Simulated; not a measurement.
# As13P3: band edges up the ladder, part 2 of 4

Aim: the gap, band edges and levels at named points of As13P3.

DFT PBE+D3(BJ), scalar-relativistic, plane waves, PAW. The steps go on from the part before.

## 4. The relaxation

File input.yaml:

```yaml
crystal:
  lattice:
    - [1.8278387463, 5.370325127, 4.3381292967]
    - [1.8269500017, 5.3382957171, -4.2994537361]
    - [-5.4775731319, 5.3528521422, 0.018664743]
  atoms:
    - { symbol: As, position: [0.1089184445, 0.0580434551, 0.0517726581] }
    - { symbol: As, position: [0.6097068641, 0.5572926748, 0.0578333533] }
    - { symbol: As, position: [0.8556729774, 0.8062946063, 0.5558038654] }
    - { symbol: As, position: [0.36100626, 0.3083957279, 0.5564270936] }
    - { symbol: As, position: [0.581552602, 0.0009979616, 0.1923661915] }
    - { symbol: As, position: [0.0602003792, 0.5126170536, 0.19247912] }
    - { symbol: As, position: [0.3312044502, 0.756834902, 0.6810435031] }
    - { symbol: P, position: [0.8265704096, 0.2538815567, 0.7102094115] }
    - { symbol: As, position: [0.1230810425, 0.19430827, 0.454144928] }
    - { symbol: P, position: [0.6456655777, 0.6984890349, 0.442502024] }
    - { symbol: P, position: [0.8884832669, 0.9632428891, 0.9378883399] }
    - { symbol: As, position: [0.3882058849, 0.4379841757, 0.9434731705] }
    - { symbol: As, position: [0.6817009153, 0.2390276513, 0.3088330636] }
    - { symbol: As, position: [0.1766515696, 0.738953376, 0.3038022787] }
    - { symbol: As, position: [0.4325551954, 0.9874963103, 0.8045482978] }
    - { symbol: As, position: [0.9288241607, 0.4861403547, 0.8068727011] }
basis:
  ecutwfc: 420
kpoints:
  mp_grid: { grid: [6, 6, 6] }
hamiltonian:
  xc: pbe
  dispersion: d3bj
scf:
  occupations: { method: gaussian, width: 0.01 }
output:
  forces: true
  stress: true
  eigenvalues: true
  write_density: true
  write_potential: true
  elf: true
  volumetric_format: npy
relax:
  adjacent_minimum: "off"
  f_tol: 0.005
  max_steps: 80
  cell: { stress_tol: 0.05 }
```

Run with:

```bash
dft run input.yaml --threads 4 --pin off --max-ram 10240MiB --backend cpu --events-out ev --progress --plain --runs-dir out
```

The program printed:

```text
Warning: RAYON_NUM_THREADS=4 ignored (pool sized by the plan → 4); use --threads N
Engine: dft, aarch64-unknown-linux-gnu
Pseudopotentials: kind: paw
Pseudopotential: As, paw, valence charge 15, recommended cutoff 420 eV (normal), As.paw
Pseudopotential: P, paw, valence charge 5, recommended cutoff 420 eV (normal), P.paw
Functional definition: PBE
  parameter kappa = 0.804
  parameter beta = 0.06672455060314922
  exchange = pbe_x(kappa = kappa, mu = beta*pi^2/3)
  correlation = pbe_c(beta = beta)
Crystal: 16 atoms, lattice volume = 337.815 Å³
Basis set: ecut = 420 eV, 6601 PW (Γ), exchange–correlation on 96×96×108 points (8 copies of the dense FFT grid, shifted against one another)
Bands: 126, of which v1, the nominal top of the filled ones, is band 105 counted from 1 (104 counted from 0)
Symmetry: 1 space group operations
Space group: P1 (ITA 1), of the structure as read, at distance tolerance 7.0e-5 Å
k-points: 112 of 216 (time reversal used)
Non-local potential: As, projectors of the file, l = 0: 2, l = 1: 2, l = 2: 3, l = 3: 1
Non-local potential: P, projectors of the file, l = 0: 2, l = 1: 2, l = 2: 2
PAW form: soft (Blöchl's): semilocal exchange-correlation on the pseudo side does not see the compensation charge
PAW one-centre angular grid: As, 590 points (default); XC on 64 Gauss nodes
PAW one-centre angular grid: P, 110 points (default); XC on 64 Gauss nodes
Initial density: superposition of atomic densities (neutral atoms: chi_scale 0, normalization atom), corrected by the library's trained network
Initial wavefunctions: pseudopotential atomic-orbital guess
Functional: x = pbe(κ = 0.804, μ = 0.2195149727645171), c = pbe(β = 0.06672455060314922)
SCF iter   1: F=—  HF=-65402.469829 eV  |F-HF|=—  |Δ(HF+E_count)|=         —  Δρ=1.81e-3  dr2=2.11e-2  ethr=1.77e-3  ⟨swp⟩=6.8  Hψ=55187  notcnv=0  defer=19
preconditioner: auto → Resta (q_TF=auto, 2.520 Å⁻¹)  ε∞=5.1  [insulator: Δε(μ)=0.029 eV  Ē_g=8.974 eV  σ=0.010 eV  W_gap=0.96  n_scr=90 (ndim 8)  ℏωp=18.1 eV  f_vac=0.000  D(μ)=0.25/eV (n_scr^D=0)  ε∞_Penn≈5.1]
SCF iter   2: F=—  HF=-65402.458968 eV  |F-HF|=—  |Δ(HF+E_count)|=   1.09e-2  Δρ=1.04e-3  dr2=5.15e-3  ethr=1.00e-5  ⟨swp⟩=3.0  Hψ=30868  notcnv=0  defer=1672
SCF iter   3: F=—  HF=-65402.459169 eV  |F-HF|=—  |Δ(HF+E_count)|=   2.01e-4  Δρ=3.23e-4  dr2=4.04e-4  ethr=2.45e-6  ⟨swp⟩=2.0  Hψ=24880  notcnv=0  defer=1672
SCF iter   4: F=—  HF=-65402.458999 eV  |F-HF|=—  |Δ(HF+E_count)|=   1.70e-4  Δρ=1.51e-4  dr2=8.41e-5  ethr=1.92e-7  ⟨swp⟩=2.0  Hψ=24200  notcnv=0  defer=1672
SCF iter   5: F=—  HF=-65402.459033 eV  |F-HF|=—  |Δ(HF+E_count)|=   3.41e-5  Δρ=3.65e-5  dr2=6.49e-6  ethr=4.01e-8  ⟨swp⟩=3.0  Hψ=28410  notcnv=0  defer=1672
SCF iter   6: F=—  HF=-65402.459034 eV  |F-HF|=—  |Δ(HF+E_count)|=   1.59e-6  Δρ=1.28e-5  dr2=7.69e-7  ethr=3.09e-9  ⟨swp⟩=2.2  Hψ=20976  notcnv=0  defer=1672
SCF iter   7: F=—  HF=-65402.459035 eV  |F-HF|=—  |Δ(HF+E_count)|=   2.48e-7  Δρ=4.76e-6  dr2=8.96e-8  ethr=4.76e-11  ⟨swp⟩=15.9  Hψ=136815  notcnv=0
SCF iter   8: F=-65402.459035 eV  HF=-65402.459035 eV  |F-HF|=2.52e-9  |Δ(HF+E_count)|=   1.19e-8  Δρ=1.41e-6  dr2=7.13e-9  ethr=4.27e-11  ⟨swp⟩=9.1  Hψ=89638  notcnv=0
SCF 1 converged in 8 iterations: F = -65402.459035 eV  dr2 = 7.13e-9
relax step   1: F+E_penalty+E_count = -65402.45903470 eV  Δ(F+E_penalty+E_count) = +0.000e0 eV  max|allowed force component| = 2.833e-2 eV/Å  Δτ_max = 0.0000 Å  P = +0.003 GPa  Ω = 337.815 Å³  (8 SCF iters, dr2 threshold 1.00e-7 eV, accepted)
[... 12 lines left out ...]
relax step   2: F+E_penalty+E_count = -65402.45905117 eV  Δ(F+E_penalty+E_count) = -1.647e-5 eV  max|allowed force component| = 1.945e-2 eV/Å  Δτ_max = 0.0054 Å  P = -0.018 GPa  Ω = 338.006 Å³  energy of the carried Pulay correction = -2.754e-5 eV  (5 SCF iters, dr2 threshold 5.02e-8 eV, accepted)
[... 10 lines left out ...]
relax step   3: F+E_penalty+E_count = -65402.45930102 eV  Δ(F+E_penalty+E_count) = -2.498e-4 eV  max|allowed force component| = 4.761e-3 eV/Å  Δτ_max = 0.0031 Å  P = +0.005 GPa  Ω = 337.749 Å³  energy of the carried Pulay correction = +9.460e-6 eV  (5 SCF iters, dr2 threshold 2.37e-8 eV, accepted)
[... 9 lines left out ...]
relax step   4: F+E_penalty+E_count = -65402.45928917 eV  Δ(F+E_penalty+E_count) = +1.186e-5 eV  max|allowed force component| = 4.764e-3 eV/Å  Δτ_max = 0.0000 Å  P = +0.005 GPa  Ω = 337.749 Å³  stress off target by 1.26e-2 GPa  SCF on the basis re-selected at this cell (its energy is not comparable with the rows above)  (4 SCF iters)
basis re-selected at this cell: Δ(F+E_penalty+E_count) = +1.186e-5 eV, ΔP = -0.000 GPa vs the last step (what re-selecting the basis moved, of the pressure what is left beyond the Pulay correction that the steps carried, after the strain that the cell walked since its last selection, with what the two solves' SCF thresholds leave and, on support functions, any second-order correction that the steps lacked; it is no measure of the basis error at this ecutwfc). This SCF's stress stands 1.26e-2 GPa from its target on what of the cell is left free (relax.cell.stress_tol is 5.00e-2 GPa) and its largest allowed force component is 4.76e-3 eV/Å (relax.f_tol is 5.00e-3 eV/Å): within both
SCF converged after 4 iterations
Free energy (F): -65402.459289 eV
Harris-Foulkes:  -65402.459289 eV  (|F-HF|=6.55e-11)
Internal energy: -65402.459278 eV  (E = F + TS)
E sigma→0 (E₀):  -65402.459284 eV
Entropy (-TS):   -0.000011 eV (-0.001 meV/atom)
Fermi energy:    9.935734 eV
--- Per-component energies (eV) ---
  E_band       = -3092.509498
  E_kinetic    = 1544.150163
  E_local      = -23937.159937  (includes V_loc(G=0)·N_el)
  E_nonlocal   = -8616.666682
  E_hartree    = 13062.157369
  E_xc         = -1214.615378
  E_vxc        = -1212.374992  (∫ρ·V_xc dr)
  E_paw        = -25558.339102  (= ΣΔE_a)
  E_vpaw       = 3005.226749  (= ΣTr[D̂ρ^β])
  E_aug_tail   = 0.000106  (compensation charges beyond the density's cutoff)
  E_ewald      = -20675.445309
  E_disp       = -6.540509  (pairwise vdW)
  E_smearing   = -0.000011  (= −TS)
  E_closure    = -0.000000  (closes the sum)
  Σ components = -65402.459289   (vs F -65402.459289, Δ=0.00e0)
--- Forces (eV/Å), atoms counted from 1 ---
  atom   1  As     0.00085947     0.00051369     0.00044067
  atom   2  As     0.00094588    -0.00137567    -0.00312545
  atom   3  As     0.00039471     0.00337961     0.00178018
  atom   4  As     0.00024168    -0.00216700    -0.00230685
  atom   5  As     0.00042184     0.00123121    -0.00237537
  atom   6  As     0.00118798    -0.00140302     0.00123602
  atom   7  As     0.00418163    -0.00055959     0.00235249
  atom   8  P      0.00338694    -0.00037629    -0.00292959
  atom   9  As    -0.00175416     0.00272140     0.00068438
  atom  10  P     -0.00238005    -0.00112382    -0.00432252
  atom  11  P     -0.00476399    -0.00196857     0.00016216
  atom  12  As    -0.00023274     0.00270807     0.00042652
  atom  13  As     0.00025208     0.00158934     0.00284364
  atom  14  As    -0.00051653    -0.00266801     0.00158297
  atom  15  As    -0.00195165     0.00070742     0.00084442
  atom  16  As    -0.00027325    -0.00120890     0.00270630
  max |Σ_I F_I| component: 1.51e-7 eV/Å
--- Stress (GPa, compression-positive) ---
        0.001451       0.000528      -0.005117
        0.000528       0.012573       0.000748
       -0.005117       0.000748       0.002300
  P = ⅓ Tr σ = 0.0054 GPa (0.054 kbar)
--- Band table (eV; the first three rows and the last of 112) ---
  k-point 0: bands = ["-26.1661", "-26.1636", "-26.1602", "-26.1435", "-26.1269", "-26.1252", "-26.1246", "-26.1177", "-26.1167", "-26.1131", "-26.1106", "-26.1095", "-26.1077", "-26.1017", "-26.0999", "-26.0952", "-26.0911", "-26.0878", "-26.0828", "-26.0793", "-26.0773", "-26.0740", "-26.0707", "-26.0700", "-26.0665", "-26.0663", "-26.0599", "-26.0577", "-26.0543", "-26.0535", "-26.0493", "-26.0461", "-26.0432", "-26.0402", "-26.0398", "-26.0372", "-26.0349", "-26.0300", "-26.0283", "-26.0248", "-26.0239", "-26.0225", "-26.0189", "-26.0176", "-26.0141", "-26.0117", "-26.0076", "-26.0054", "-26.0037", "-25.9978", "-25.9939", "-25.9898", "-25.9869", "-25.9862", "-25.9826", "-25.9801", "-25.9750", "-25.9732", "-25.9715", "-25.9708", "-25.9597", "-25.9589", "-25.9552", "-25.9501", "-25.9376", "-5.0302", "-2.9453", "-2.8382", "-2.8349", "-2.8176", "-2.4978", "-2.4778", "-2.0195", "-0.1141", "-0.0300", "0.1772", "0.2003", "0.4373", "0.7345", "0.8922", "3.6149", "4.3227", "4.4619", "4.4921", "4.6745", "4.6872", "5.5805", "6.0082", "6.1202", "6.5292", "7.1978", "7.2773", "7.3004", "7.4065", "7.4622", "7.5212", "7.5701", "7.6764", "7.7369", "7.7918", "8.5353", "8.5723", "8.6141", "8.6656", "8.9418", "10.7298", "10.7918", "11.1607", "11.2081", "11.6279", "11.6950", "11.7620", "11.8768", "11.9454", "12.0952", "12.4176", "13.1179", "13.2233", "13.2566", "13.3029", "13.3283", "13.3860", "13.5042", "14.7921", "14.8415", "14.8688"]
[... 3 lines left out ...]
--- Relaxed structure (3 steps of the walk, 3 accepted, 1 SCFs on fresh bases) ---
  F+E_penalty+E_count = -65402.45928917 eV   max|allowed force component| = 4.764e-3 eV/Å   (the final SCF, on the basis selected at the relaxed cell)
  cell:  # Å, volume = 337.7491 Å³
    - [1.8282784848958404, 5.368126129066619, 4.334414880224422]
    - [1.82792581418165, 5.338574584487869, -4.299049597714782]
    - [-5.480169935550774, 5.352053111608208, 0.017463453920132575]
  atoms:
    - { symbol: As, position: [0.10893528976681967, 0.05783413333365578, 0.05180222353225733] }
    - { symbol: As, position: [0.6097014259673238, 0.5574122177478534, 0.05790866678279069] }
    - { symbol: As, position: [0.8561835635567, 0.8060413755796405, 0.5557344900277266] }
    - { symbol: As, position: [0.36093632363710715, 0.30861122539435804, 0.5566209081299749] }
    - { symbol: As, position: [0.5816354388119647, 0.0012210253435542273, 0.19238177092181272] }
    - { symbol: As, position: [0.06012216442232868, 0.5124190698107276, 0.19236335060380153] }
    - { symbol: As, position: [0.3311559819353374, 0.7565805229298281, 0.6811485160935239] }
    - { symbol: P, position: [0.8266566992929086, 0.2540190627169715, 0.7098291666061691] }
    - { symbol: As, position: [0.12336582268431509, 0.19410112805709095, 0.4540971865131987] }
    - { symbol: P, position: [0.6455192122172626, 0.6986262740079079, 0.4425960287279179] }
    - { symbol: P, position: [0.8883118877522073, 0.9633424784002756, 0.9376780522963297] }
    - { symbol: As, position: [0.3883100936541936, 0.43759088845627264, 0.9436750752327026] }
    - { symbol: As, position: [0.6814488399413038, 0.23945491737963948, 0.30900876570433244] }
    - { symbol: As, position: [0.17667006564878734, 0.7388500520330246, 0.30368586670655023] }
    - { symbol: As, position: [0.43230637990825777, 0.9877554325220514, 0.8045534446061249] }
    - { symbol: As, position: [0.9287408108031832, 0.4861401962871465, 0.8069164876147864] }
```

Run time: 25 min. Hardware: 4 threads of Arm Neoverse N1, shared host; peak memory 3.2 GiB.

Relaxation path:

```csv
step,energy from step 1 (eV/cell),largest force component (eV/Å),pressure (GPa),volume (Å³)
1,0.0000,0.0283,0.00,337.81
2,0.0000,0.0195,-0.02,338.01
3,-0.0003,0.0048,0.01,337.75
4,-0.0003,0.0048,0.01,337.75
```

Step 1 is the start. Step 4 repeats the geometry before it on a plane-wave basis chosen anew for that cell, so its energy need not be comparable with the rows above.

|  | before | after | change |
| --- | --- | --- | --- |
| a (Å) | 7.141 | 7.138 | -0.1 % |
| b (Å) | 7.094 | 7.094 | 0.0 % |
| c (Å) | 7.659 | 7.660 | 0.0 % |
| α (°) | 70.11 | 70.12 | 0.0 % |
| β (°) | 69.88 | 69.90 | 0.0 % |
| γ (°) | 74.71 | 74.69 | 0.0 % |
| volume (Å³/atom) | 21.11 | 21.11 | 0.0 % |
| shortest distance (Å) | 2.256 | 2.257 | 0.0 % |
| space group (0.01 Å) | P1 | P1 | same |

Density in a lattice plane of the grid's cell (edges 7.14 and 7.66 Å, at 0.239 of the third edge), which holds P and As.

Values in e/Å³, 12 rows by 12 columns:
```
 0.13  0.17  0.14  0.08  0.09  0.14  0.13  0.08  0.08  0.12  0.12  0.11
 0.12  0.08  0.07  0.07  0.08  0.08  0.07  0.08  0.21  0.46  0.48  0.26
 0.18  0.07  0.07  0.15  0.21  0.14  0.07  0.07  0.33  0.66  0.26  0.58
 0.33  0.12  0.13  0.39  0.94  0.52  0.15  0.06  0.17  0.70  0.36  0.69
 0.55  0.41  0.31  0.55  5.44  3.77  0.37  0.09  0.06  0.18  0.43  0.59
 0.76  5.99  1.76  0.52  0.89  1.71  0.53  0.25  0.14  0.08  0.09  0.22
 0.45  7.43  7.71  0.54  0.24  0.28  0.43  0.76  1.07  0.36  0.10  0.09
 0.14  0.48  0.76  0.32  0.10  0.09  0.25  2.00 25.15  3.57  0.30  0.08
 0.06  0.11  0.15  0.11  0.06  0.06  0.14  0.51  6.56  4.52  0.43  0.09
 0.08  0.08  0.06  0.05  0.06  0.07  0.11  0.19  0.33  0.39  0.20  0.09
 0.17  0.19  0.10  0.07  0.10  0.13  0.11  0.10  0.09  0.09  0.07  0.09
 0.19  0.28  0.18  0.09  0.13  0.20  0.15  0.08  0.05  0.05  0.05  0.09
```
Columns run along the first of these edges and rows up along the second, over one cell in 12 and 12 even steps from the bottom left corner. Atoms in the plane (fractional): P at (0.83, 0.71), As at (0.68, 0.31).

ELF in the same plane.

Ten even steps from '0' (0.01) to '9' (0.94):
```
2455421246652000000001
1123210123442111233211
1111000001111135666532
2100001111000268865764
3100124443100279920166
5200245666410169950036
7422356666531028995478
8644565434552003799898
7655676533554200145677
6434677655566543101245
5422467655677667641014
5643465434576666886103
4666665311355423588511
1456653100145422378720
0123331000124543467730
0000000000123555666520
2211000000112344444211
5653101122111112211013
6776311344321000000013
5677411366541000000002
```
Columns run along the first of these edges and rows up along the second, over one cell in 22 and 20 even steps from the bottom left corner. Atoms in the plane (fractional): P at (0.83, 0.71), As at (0.68, 0.31).

Both are smooth fields of the valence electrons: close to the nuclei they are not physical.

Maxima of ELF outside the ion cores: 0.96 beside P, off the lines to its neighbours, 1.0 Å from P; 0.88 on the P–P line, 0.9 Å from P; 0.88 on the P–As line, 0.8 Å from P.

(Part 2 of 4 ends here.)
